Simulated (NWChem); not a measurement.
System: C3H6Si; SMILES CC#C[SiH3]

All runs: NWChem. Coordinates come from a PBE0/def2-SVP optimisation. Total energies compare along this basis series because the functional is fixed.

```json
[
 {"level": "PBE/pcseg-1", "basis functions": "90", "energy (Ha)": "-407.0117", "highest occupied level (eV)": "-6.47", "orbital gap (eV)": "5.82", "dipole (D)": "1.55", "relative time": "3"},
 {"level": "PBE/aug-pcseg-1", "basis functions": "150", "energy (Ha)": "-407.0167", "highest occupied level (eV)": "-6.52", "orbital gap (eV)": "5.76", "dipole (D)": "1.63", "relative time": "10"},
 {"level": "PBE/pcseg-2", "basis functions": "208", "energy (Ha)": "-407.1059", "highest occupied level (eV)": "-6.52", "orbital gap (eV)": "5.74", "dipole (D)": "1.66", "relative time": "10"},
 {"level": "PBE/STO-3G", "basis functions": "30", "energy (Ha)": "-402.2587", "highest occupied level (eV)": "-4.08", "orbital gap (eV)": "7.69", "dipole (D)": "0.30", "relative time": "1"},
 {"level": "PBE/def2-SVP", "basis functions": "90", "energy (Ha)": "-406.8645", "highest occupied level (eV)": "-6.40", "orbital gap (eV)": "5.82", "dipole (D)": "1.62", "relative time": "3"}
]
```

The last column is a rough cost ratio, cheapest run = 1.
